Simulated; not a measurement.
# CH4ClFO2Si: molecular dynamics

Purpose: to follow the molecule's vibrations and see whether its bonds hold. The start is relaxed first. Runs: 150 steps of 0.5 fs at constant energy, with velocities drawn for 1000 K; 150 steps of 0.5 fs at constant energy, with velocities drawn for 300 K. SMILES of the start: OC(Cl)O[SiH2]F.

All numbers below are computed with an electronic-structure code (RKS BLYP/def2-SVP).

### Step 1. The system as given

Bond lengths: O1–C2 1.435 Å, C2–Cl3 1.749 Å, C2–O4 1.445 Å, O4–Si5 1.702 Å, Si5–F6 1.623 Å, O1–H7 0.929 Å, C2–H8 1.065 Å, Si5–H9 1.476 Å, Si5–H10 1.448 Å. Angles: O1–C2–Cl3 103.7°, O1–C2–O4 111.5°, O1–C2–H8 113.8°, Cl3–C2–O4 105.5°, Cl3–C2–H8 106.1°, O4–C2–H8 115.1°, C2–O1–H7 104.2°, C2–O4–Si5 112.0°, O4–Si5–F6 108.3°, O4–Si5–H9 107.1°, O4–Si5–H10 111.7°, F6–Si5–H9 106.8°, F6–Si5–H10 109.2°, H9–Si5–H10 113.6°.

Structure file:

```xyz
10

O     0.0606   -1.8941    0.1132
C     0.2224   -0.6339    0.7809
Cl    1.4463   -0.9589    1.9875
O     0.7992    0.3594   -0.0960
Si   -0.3899    1.2109   -0.9665
F    -1.4839    1.7789    0.0886
H     0.8550   -2.3449    0.2822
H    -0.6426   -0.3168    1.3149
H     0.2722    2.3852   -1.5687
H    -1.0563    0.3630   -1.9332
```

### Step 2. Relaxing the start

Input file input.yaml:

```yaml
crystal:
  periodic: [false, false, false]
  atoms:
    - { symbol: O, position_ang: [0.0606, -1.8941, 0.1132] }
    - { symbol: C, position_ang: [0.2224, -0.6339, 0.7809] }
    - { symbol: Cl, position_ang: [1.4463, -0.9589, 1.9875] }
    - { symbol: O, position_ang: [0.7992, 0.3594, -0.096] }
    - { symbol: Si, position_ang: [-0.3899, 1.2109, -0.9665] }
    - { symbol: F, position_ang: [-1.4839, 1.7789, 0.0886] }
    - { symbol: H, position_ang: [0.855, -2.3449, 0.2822] }
    - { symbol: H, position_ang: [-0.6426, -0.3168, 1.3149] }
    - { symbol: H, position_ang: [0.2722, 2.3852, -1.5687] }
    - { symbol: H, position_ang: [-1.0563, 0.363, -1.9332] }
basis:
  gaussian: { orbitals: def2-SVP }
hamiltonian:
  xc: blyp
relax:
  f_tol: 0.02
  max_steps: 40
scf:
  lower_state_search: "off"
output:
  orbitals: {}
```

On the command line:

```bash
$ dft run input.yaml --threads 2 --pin off --max-ram 3072MiB --backend cpu --events-out ev --progress --plain --runs-dir out
```

Log, shortened:

```text
Warning: RAYON_NUM_THREADS=2 ignored (pool sized by the plan → 2); use --threads N
[...]
Functional definition: BLYP
[...]
1215 factors; their error is unknown
[...]
mean field -28300.94731093 eV, -1040.0406306057 hartree, gradient 5.0e-6 eV, S^2 0.000000; 0 other end points of the search recorded, 0 dependent functions left out
[...]
reference -28300.94764191 eV, -1040.0406427688 hartree; 33, 33 occupied and 79, 79 virtual orbitals, 1215 factors
relax step   1: F+E_penalty+E_count = -28300.94731093 eV  Δ(F+E_penalty+E_count) = +0.000e0 eV  max|allowed force component| = 3.219e0 eV/Å  Δτ_max = 0.0000 Å  (18 SCF iters, accepted)
[...]
relax step   3: F+E_penalty+E_count = -28301.41841901 eV  Δ(F+E_penalty+E_count) = -7.880e-2 eV  max|allowed force component| = 1.101e0 eV/Å  Δτ_max = 0.1231 Å  (20 SCF iters, accepted)
[...]
relax step   5: F+E_penalty+E_count = -28301.44798856 eV  Δ(F+E_penalty+E_count) = +6.992e-3 eV  max|allowed force component| = 6.421e-1 eV/Å  Δτ_max = 0.2000 Å  (25 SCF iters, rejected (line search))
[...]
relax step   7: F+E_penalty+E_count = -28301.51237172 eV  Δ(F+E_penalty+E_count) = -7.182e-3 eV  max|allowed force component| = 1.521e-1 eV/Å  Δτ_max = 0.0847 Å  (20 SCF iters, accepted)
[...]
relax step   8: F+E_penalty+E_count = -28301.51295977 eV  Δ(F+E_penalty+E_count) = -5.880e-4 eV  max|allowed force component| = 4.428e-2 eV/Å  Δτ_max = 0.0076 Å  (22 SCF iters, accepted)
[...]
relax step   9: F+E_penalty+E_count = -28301.51316574 eV  Δ(F+E_penalty+E_count) = -2.060e-4 eV  max|allowed force component| = 8.103e-3 eV/Å  Δτ_max = 0.0110 Å  (22 SCF iters, accepted)
Total energy: -28301.51350383 eV, -1040.0614378107 hartree
Atom 0 at     0.003842    -1.885500     0.255088 Å, force    -0.006342     0.001182    -0.001851 eV/Å
Atom 1 at     0.249073    -0.699662     0.910908 Å, force    -0.001940    -0.005153     0.008103 eV/Å
Atom 2 at     1.630627    -0.874569     2.143946 Å, force     0.002854    -0.001599    -0.005528 eV/Å
Atom 3 at     0.619144     0.344243     0.052583 Å, force     0.005962     0.005692     0.003117 eV/Å
Atom 4 at    -0.400704     1.201634    -0.979706 Å, force    -0.002593    -0.005852    -0.006190 eV/Å
Atom 5 at    -1.583873     1.905187    -0.093584 Å, force     0.001864     0.001684    -0.001918 eV/Å
Atom 6 at     0.817721    -2.133754    -0.234345 Å, force     0.003369     0.005533     0.000473 eV/Å
Atom 7 at    -0.649433    -0.457335     1.509706 Å, force    -0.002993    -0.001806     0.002607 eV/Å
Atom 8 at     0.462630     2.244051    -1.592825 Å, force     0.000711     0.002707     0.001869 eV/Å
Atom 9 at    -1.066026     0.304505    -1.968872 Å, force    -0.000892    -0.002389    -0.000681 eV/Å
Dipole moment:     0.007332    -0.071651    -0.435084 e Å
Checks for a lower state left out: stability, starts, cluster_reference, orbital_swaps, neighbouring_geometries, increment
```

It took 31 s on 2 threads of Arm Neoverse N1, shared host; peak memory 0.17 GiB.

Step by step:

| step | energy from step 1 (eV) | largest force component (eV/Å) |
| --- | --- | --- |
| 1 | 0.0000 | 3.2189 |
| 2 | -0.3923 | 1.4607 |
| 3 | -0.4711 | 1.1011 |
| 4 | -0.5077 | 1.5203 |
| 5x | -0.5007 | 0.6421 |
| 6 | -0.5579 | 0.3416 |
| 7 | -0.5651 | 0.1521 |
| 8 | -0.5656 | 0.0443 |
| 9 | -0.5659 | 0.0081 |

Step 1 is the start. 1 step was tried and not accepted (5; marked x where the table lists them).

After: Bond lengths: O1–C2 1.377 Å, C2–Cl3 1.860 Å, C2–O4 1.401 Å, O4–Si5 1.685 Å, Si5–F6 1.637 Å, O1–H7 0.982 Å, C2–H8 1.107 Å, Si5–H9 1.486 Å, Si5–H10 1.492 Å. Angles: O1–C2–Cl3 111.5°, O1–C2–O4 113.4°, O1–C2–H8 107.6°, Cl3–C2–O4 106.3°, Cl3–C2–H8 105.4°, O4–C2–H8 112.5°, C2–O1–H7 107.9°, C2–O4–Si5 126.5°, O4–Si5–F6 108.9°, O4–Si5–H9 105.0°, O4–Si5–H10 111.7°, F6–Si5–H9 110.0°, F6–Si5–H10 107.2°, H9–Si5–H10 114.0°.

### Step 3. Run 1

150 steps of 0.5 fs at constant energy, with velocities drawn for 1000 K, from the relaxed start.

Input file input.yaml:

```yaml
crystal:
  periodic: [false, false, false]
  atoms:
    - { symbol: O, position_ang: [0.003842, -1.8855, 0.255088] }
    - { symbol: C, position_ang: [0.249073, -0.699662, 0.910908] }
    - { symbol: Cl, position_ang: [1.630627, -0.874569, 2.143946] }
    - { symbol: O, position_ang: [0.619144, 0.344243, 0.052583] }
    - { symbol: Si, position_ang: [-0.400704, 1.201634, -0.979706] }
    - { symbol: F, position_ang: [-1.583873, 1.905187, -0.093584] }
    - { symbol: H, position_ang: [0.817721, -2.133754, -0.234345] }
    - { symbol: H, position_ang: [-0.649433, -0.457335, 1.509706] }
    - { symbol: H, position_ang: [0.46263, 2.244051, -1.592825] }
    - { symbol: H, position_ang: [-1.066026, 0.304505, -1.968872] }
basis:
  gaussian: { orbitals: def2-SVP }
hamiltonian:
  xc: blyp
md:
  timestep: 0.5
  n_steps: 150
  ensemble: nve
  temperature: 1000.0
  initial_velocities: maxwell_boltzmann
  seed: 567026
scf:
  lower_state_search: "off"
```

On the command line:

```bash
$ dft run input.yaml --threads 2 --pin off --max-ram 3072MiB --backend cpu --events-out ev --progress --plain --runs-dir out
```

Log, shortened:

```text
Warning: RAYON_NUM_THREADS=2 ignored (pool sized by the plan → 2); use --threads N
[...]
[... 1 set-up line as earlier in the session ...]
[...]
1215 factors; their error is unknown
[...]
mean field -28301.51317376 eV, -1040.0614256812 hartree, gradient 2.4e-6 eV, S^2 0.000000; 0 other end points of the search recorded, 0 dependent functions left out
[...]
reference -28301.51351231 eV, -1040.0614381225 hartree; 33, 33 occupied and 79, 79 virtual orbitals, 1215 factors
md step     0: t =     0.00 fs  T =  1000.0 K  F+E_penalty+E_count = -28301.51317376 eV  E_kin = 1.034080 eV  conserved = -28300.47909377 eV  (18 SCF iters)
[...]
md step    19: t =     9.50 fs  T =   302.8 K  F+E_penalty+E_count = -28300.78621592 eV  E_kin = 0.313158 eV  conserved = -28300.47305793 eV  (22 SCF iters)
[...]
md step    38: t =    19.00 fs  T =   558.1 K  F+E_penalty+E_count = -28301.05394512 eV  E_kin = 0.577164 eV  conserved = -28300.47678139 eV  (20 SCF iters)
[...]
md step    57: t =    28.50 fs  T =   584.4 K  F+E_penalty+E_count = -28301.08090584 eV  E_kin = 0.604306 eV  conserved = -28300.47660011 eV  (21 SCF iters)
[...]
md step    74: t =    37.00 fs  T =   421.6 K  F+E_penalty+E_count = -28300.90994302 eV  E_kin = 0.435962 eV  conserved = -28300.47398075 eV  (21 SCF iters)
md step    75: t =    37.50 fs  T =   426.4 K  F+E_penalty+E_count = -28300.91498612 eV  E_kin = 0.440920 eV  conserved = -28300.47406650 eV  (21 SCF iters)
```

### Step 4. The output, continued: dynamics from the start

Output, continued, shortened:

```text
md step    76: t =    38.00 fs  T =   436.3 K  F+E_penalty+E_count = -28300.92504902 eV  E_kin = 0.451137 eV  conserved = -28300.47391186 eV  (20 SCF iters)
[...]
md step    94: t =    47.00 fs  T =   463.3 K  F+E_penalty+E_count = -28300.95333280 eV  E_kin = 0.479109 eV  conserved = -28300.47422369 eV  (20 SCF iters)
[...]
md step   112: t =    56.00 fs  T =   694.5 K  F+E_penalty+E_count = -28301.19630206 eV  E_kin = 0.718217 eV  conserved = -28300.47808541 eV  (20 SCF iters)
[...]
md step   130: t =    65.00 fs  T =   349.4 K  F+E_penalty+E_count = -28300.83323193 eV  E_kin = 0.361269 eV  conserved = -28300.47196282 eV  (21 SCF iters)
[...]
md step   148: t =    74.00 fs  T =   674.5 K  F+E_penalty+E_count = -28301.17504618 eV  E_kin = 0.697441 eV  conserved = -28300.47760477 eV  (20 SCF iters)
[...]
Atom 1 at     0.252488    -0.563555     0.975509 Å, force     1.137012    -1.601907    -2.834096 eV/Å
Atom 2 at     1.586811    -0.912274     2.093487 Å, force     0.559193     0.385288     1.111243 eV/Å
Atom 3 at     0.717415     0.385174     0.024662 Å, force    -0.712700     0.690505     0.110949 eV/Å
Atom 4 at    -0.394467     1.222140    -0.989910 Å, force     2.017451    -1.561244    -1.369600 eV/Å
Atom 5 at    -1.569178     1.736144    -0.060034 Å, force    -1.377577     0.916620     1.052874 eV/Å
Atom 6 at     0.794124    -2.258644     0.192911 Å, force     1.060933    -0.430604    -0.234737 eV/Å
Atom 7 at    -0.675340    -0.283298     1.421551 Å, force    -0.934556     0.662147     1.077934 eV/Å
Atom 8 at     0.428780     2.253150    -1.705307 Å, force    -0.188854     0.117151     0.396541 eV/Å
Atom 9 at    -1.010926     0.321736    -2.037907 Å, force     0.051167     0.135604     0.323027 eV/Å
Dipole moment:     0.020782     0.016030    -0.173377 e Å
Checks for a lower state left out: stability, starts, cluster_reference, orbital_swaps, neighbouring_geometries, increment
```

Run time: 5.7 min. Hardware: 2 threads of Arm Neoverse N1, shared host; peak memory 0.13 GiB.

### Step 5. The trajectory

One step in 11; energies are changes from step 0:

| time (fs) | T (K) | potential energy change (meV/atom) | total energy change (meV/atom) |
| --- | --- | --- | --- |
| 0.0 | 1000 | 0.0 | 0.00 |
| 5.5 | 480 | 54.2 | 0.47 |
| 11.0 | 501 | 51.8 | 0.26 |
| 16.5 | 545 | 47.6 | 0.52 |
| 22.0 | 618 | 39.6 | 0.06 |
| 27.5 | 454 | 56.9 | 0.46 |
| 33.0 | 481 | 54.0 | 0.27 |
| 38.5 | 454 | 57.0 | 0.54 |
| 44.0 | 509 | 51.1 | 0.38 |
| 49.5 | 412 | 61.4 | 0.61 |
| 55.0 | 591 | 42.8 | 0.47 |
| 60.5 | 432 | 59.2 | 0.52 |
| 66.0 | 425 | 60.0 | 0.54 |
| 71.5 | 363 | 66.6 | 0.71 |
| 75.0 | 637 | 37.6 | 0.05 |

time (fs), T (K) and a bar:
```
      0.0       1000 ##############################
      3.5        488 #########
      6.5        490 #########
     10.0        376 ####
     13.0        515 ##########
     16.5        545 ###########
     19.5        458 #######
     23.0        631 ###############
     26.0        282 
     29.5        598 #############
     32.5        426 ######
     36.0        432 ######
     39.0        482 ########
     42.5        381 ####
     45.5        643 ###############
     49.0        346 ###
     52.0        730 ###################
     55.5        657 ################
     58.5        466 ########
     62.0        484 ########
     65.0        349 ###
     68.5        641 ###############
     71.5        363 ###
     75.0        637 ###############
```

### Step 6. Positions and forces

Positions (Å) and forces (eV/Å):

```xyz
10
time_fs=9.5 T=303 dE=0.7270
O    -0.035   -1.872    0.207    0.113    1.310    0.854
C     0.201   -0.643    0.874    3.563   -3.361   -1.202
Cl    1.652   -0.864    2.167   -0.461   -0.040   -0.260
O     0.625    0.303    0.045    0.163    1.644   -0.747
Si   -0.407    1.187   -0.966    0.684   -1.199   -0.908
F    -1.581    1.895   -0.075   -0.064   -0.306   -0.361
H     0.774   -1.882   -0.335    0.223   -0.698   -0.558
H    -0.565   -0.406    1.473   -3.673    0.949    2.655
H     0.514    2.130   -1.561    0.209    0.907   -0.186
H    -0.698    0.130   -2.069   -0.757    0.793    0.713
10
time_fs=19.0 T=558 dE=0.4592
O    -0.052   -1.812    0.182   -1.863   -1.170    1.305
C     0.178   -0.706    0.913    4.243    0.142   -2.703
Cl    1.662   -0.855    2.182   -0.976   -0.107   -0.519
O     0.640    0.326    0.017   -0.015   -0.442    1.380
Si   -0.386    1.165   -0.972    0.347    2.314   -0.056
F    -1.579    1.870   -0.073    0.120   -0.387   -0.212
H     0.554   -2.034   -0.523    1.179    0.307   -0.472
H    -0.668   -0.451    1.451   -2.079    0.653    1.679
H     0.463    2.358   -1.512   -0.566   -0.987    0.141
H    -0.982    0.269   -1.950   -0.392   -0.325   -0.543
10
time_fs=28.0 T=528 dE=0.4911
O    -0.107   -1.810    0.178    0.681   -0.687   -0.013
C     0.264   -0.726    0.902   -2.270    1.582    1.441
Cl    1.653   -0.849    2.185   -0.368   -0.363   -0.628
O     0.655    0.336    0.043    0.140   -0.281    0.087
Si   -0.374    1.178   -0.984   -2.220   -0.289    0.271
F    -1.573    1.833   -0.078    0.061    0.190    0.501
H     0.592   -1.907   -0.500    0.138   -0.406   -0.286
H    -0.707   -0.496    1.550    1.844   -0.010   -0.910
H     0.318    2.307   -1.546    0.888    0.416   -0.518
H    -1.339    0.426   -1.919    1.106   -0.151    0.054
10
time_fs=37.5 T=426 dE=0.5982
O    -0.127   -1.840    0.171    0.745    1.365    1.460
C     0.314   -0.679    0.904   -3.420    0.310    2.154
Cl    1.636   -0.852    2.174    0.647   -0.626   -0.270
O     0.675    0.340    0.071   -0.180    0.914   -1.380
Si   -0.398    1.202   -0.992    0.897   -1.310   -0.589
F    -1.567    1.803   -0.063   -0.423    0.619    0.422
H     0.596   -1.975   -0.469    0.207   -0.288   -0.328
H    -0.560   -0.324    1.717    1.400   -1.164   -2.408
H     0.502    2.170   -1.714   -0.257    0.012    0.460
H    -1.126    0.342   -2.027    0.383    0.168    0.478
10
time_fs=47.0 T=463 dE=0.5598
O    -0.097   -1.818    0.218   -0.812    0.438    1.196
C     0.279   -0.655    0.913   -2.468    0.334   -0.201
Cl    1.630   -0.868    2.158   -0.298   -0.116   -0.265
O     0.684    0.382    0.043   -0.287   -0.339    0.497
Si   -0.397    1.192   -1.003    2.150    0.430    0.901
F    -1.576    1.797   -0.031    0.051    0.039   -0.633
H     0.533   -2.167   -0.416    1.152    0.080   -0.439
H    -0.774   -0.393    1.478    2.476   -0.339   -0.733
H     0.618    2.150   -1.651   -0.952    0.021    0.389
H    -0.796    0.228   -1.988   -1.012   -0.549   -0.712
10
time_fs=56.0 T=695 dE=0.3169
O    -0.070   -1.797    0.282   -0.368   -0.965   -0.999
C     0.211   -0.639    0.863    1.783    1.094    0.989
Cl    1.620   -0.887    2.137   -0.268    0.112   -0.183
O     0.680    0.412    0.029    0.342   -1.159    0.588
Si   -0.360    1.173   -1.000   -2.292   -0.184   -0.048
F    -1.584    1.794   -0.024    0.560   -0.615   -0.840
H     0.735   -2.066   -0.193    0.296   -0.423   -0.345
H    -0.633   -0.348    1.451   -0.979    0.558    0.723
H     0.323    2.344   -1.486    0.537    0.538   -0.643
H    -0.948    0.123   -2.029    0.387    1.044    0.758
10
time_fs=65.5 T=364 dE=0.6652
O    -0.038   -1.812    0.299   -1.251    1.439    0.422
C     0.195   -0.556    0.902    4.906   -3.348   -2.110
Cl    1.603   -0.903    2.111   -0.051    0.340    0.324
O     0.692    0.394    0.038    0.298    0.352   -0.670
Si   -0.363    1.178   -0.992   -0.637    2.492    0.188
F    -1.571    1.768   -0.049   -0.175   -0.195    0.344
H     0.843   -2.103    0.032    0.583   -0.376   -0.296
H    -0.551   -0.204    1.460   -3.999    1.221    2.534
H     0.148    2.511   -1.569    0.442   -1.026    0.126
H    -1.066    0.356   -1.932   -0.117   -0.899   -0.861
10
time_fs=75.0 T=637 dE=0.3758
O    -0.026   -1.785    0.315   -1.612    0.686    0.366
C     0.253   -0.564    0.976    1.137   -1.602   -2.834
Cl    1.587   -0.912    2.094    0.559    0.385    1.111
O     0.717    0.385    0.025   -0.713    0.691    0.111
Si   -0.395    1.222   -0.990    2.018   -1.561   -1.370
F    -1.569    1.736   -0.060   -1.378    0.917    1.053
H     0.794   -2.259    0.193    1.061   -0.431   -0.235
H    -0.675   -0.283    1.422   -0.935    0.662    1.078
H     0.429    2.253   -1.705   -0.189    0.117    0.397
H    -1.011    0.322   -2.038    0.051    0.136    0.323
```

Reading of run 1. The temperature starts at 1000 K and averages 516 K in the second half, where it ranges from 317 to 730 K. About half is expected from a start at a minimum: kinetic energy passes into potential energy until both shares match. The total energy strays from its start by at most 0.88 meV/atom, 1.7 % of the mean kinetic energy, so a step of 0.5 fs is short enough over this time. The bonds all hold.

### Step 7. Run 2

150 steps of 0.5 fs at constant energy, with velocities drawn for 300 K, starting from the last frame of an earlier run, with new velocities.

Input file input.yaml:

```yaml
crystal:
  periodic: [false, false, false]
  atoms:
    - { symbol: O, position_ang: [-0.026525, -1.785084, 0.31446] }
    - { symbol: C, position_ang: [0.252488, -0.563555, 0.975509] }
    - { symbol: Cl, position_ang: [1.586811, -0.912274, 2.093487] }
    - { symbol: O, position_ang: [0.717415, 0.385174, 0.024662] }
    - { symbol: Si, position_ang: [-0.394467, 1.22214, -0.98991] }
    - { symbol: F, position_ang: [-1.569178, 1.736144, -0.060034] }
    - { symbol: H, position_ang: [0.794124, -2.258644, 0.192911] }
    - { symbol: H, position_ang: [-0.67534, -0.283298, 1.421551] }
    - { symbol: H, position_ang: [0.42878, 2.25315, -1.705307] }
    - { symbol: H, position_ang: [-1.010926, 0.321736, -2.037907] }
basis:
  gaussian: { orbitals: def2-SVP }
hamiltonian:
  xc: blyp
md:
  timestep: 0.5
  n_steps: 150
  ensemble: nve
  temperature: 300.0
  initial_velocities: maxwell_boltzmann
  seed: 840493
scf:
  lower_state_search: "off"
```

On the command line:

```bash
$ dft run input.yaml --threads 2 --pin off --max-ram 3072MiB --backend cpu --events-out ev --progress --plain --runs-dir out
```

Log, shortened:

```text
Warning: RAYON_NUM_THREADS=2 ignored (pool sized by the plan → 2); use --threads N
[...]
[... 1 set-up line as earlier in the session ...]
[...]
1215 factors; their error is unknown
[...]
mean field -28301.13731534 eV, -1040.0476131388 hartree, gradient 1.9e-6 eV, S^2 0.000000; 0 other end points of the search recorded, 0 dependent functions left out
[...]
reference -28301.13765436 eV, -1040.0476255977 hartree; 33, 33 occupied and 79, 79 virtual orbitals, 1215 factors
md step     0: t =     0.00 fs  T =   300.0 K  F+E_penalty+E_count = -28301.13731534 eV  E_kin = 0.310224 eV  conserved = -28300.82709134 eV  (18 SCF iters)
[...]
md step    19: t =     9.50 fs  T =   345.7 K  F+E_penalty+E_count = -28301.18467500 eV  E_kin = 0.357447 eV  conserved = -28300.82722774 eV  (22 SCF iters)
[...]
md step    38: t =    19.00 fs  T =   309.5 K  F+E_penalty+E_count = -28301.14647142 eV  E_kin = 0.320079 eV  conserved = -28300.82639287 eV  (20 SCF iters)
[...]
md step    57: t =    28.50 fs  T =   357.9 K  F+E_penalty+E_count = -28301.19653386 eV  E_kin = 0.370137 eV  conserved = -28300.82639694 eV  (21 SCF iters)
[...]
md step    74: t =    37.00 fs  T =   322.8 K  F+E_penalty+E_count = -28301.16137517 eV  E_kin = 0.333845 eV  conserved = -28300.82753017 eV  (22 SCF iters)
md step    75: t =    37.50 fs  T =   321.3 K  F+E_penalty+E_count = -28301.15932065 eV  E_kin = 0.332201 eV  conserved = -28300.82711990 eV  (22 SCF iters)
```

### Step 8. The output, continued: dynamics from the last frame of an earlier run

Output, continued, shortened:

```text
md step    76: t =    38.00 fs  T =   318.7 K  F+E_penalty+E_count = -28301.15635291 eV  E_kin = 0.329568 eV  conserved = -28300.82678444 eV  (22 SCF iters)
[...]
md step    94: t =    47.00 fs  T =   353.2 K  F+E_penalty+E_count = -28301.19258574 eV  E_kin = 0.365275 eV  conserved = -28300.82731051 eV  (22 SCF iters)
[...]
md step   112: t =    56.00 fs  T =   190.2 K  F+E_penalty+E_count = -28301.02288154 eV  E_kin = 0.196687 eV  conserved = -28300.82619418 eV  (21 SCF iters)
[...]
md step   130: t =    65.00 fs  T =   410.5 K  F+E_penalty+E_count = -28301.25135985 eV  E_kin = 0.424462 eV  conserved = -28300.82689775 eV  (21 SCF iters)
[...]
md step   148: t =    74.00 fs  T =   302.0 K  F+E_penalty+E_count = -28301.13940551 eV  E_kin = 0.312262 eV  conserved = -28300.82714346 eV  (21 SCF iters)
[...]
Atom 1 at     0.224919    -0.563553     0.971739 Å, force     0.750252    -0.145620     0.615175 eV/Å
Atom 2 at     1.679742    -0.936192     2.112530 Å, force     0.096238    -0.034182    -0.029513 eV/Å
Atom 3 at     0.666095     0.404315     0.095569 Å, force    -0.167991     0.767284    -0.169015 eV/Å
Atom 4 at    -0.371278     1.213368    -0.984006 Å, force     3.173685    -0.808532    -2.188626 eV/Å
Atom 5 at    -1.601977     1.657003    -0.160366 Å, force    -3.156566     0.824897     1.725995 eV/Å
Atom 6 at     0.606535    -1.952126    -0.162596 Å, force     1.126163    -0.770346    -1.052876 eV/Å
Atom 7 at    -0.538734    -0.304760     1.711966 Å, force    -0.475171     0.525012    -0.096234 eV/Å
Atom 8 at     0.368245     2.463314    -1.362969 Å, force     0.004203    -0.271178    -0.098955 eV/Å
Atom 9 at    -0.740462     0.348777    -2.205105 Å, force     0.042215     0.388348     0.703716 eV/Å
Dipole moment:    -0.118606     0.020095    -0.427478 e Å
Checks for a lower state left out: stability, starts, cluster_reference, orbital_swaps, neighbouring_geometries, increment
```

Run time: 5.8 min. Hardware: 2 threads of Arm Neoverse N1, shared host; peak memory 0.14 GiB.

[end of part 1 of 2]
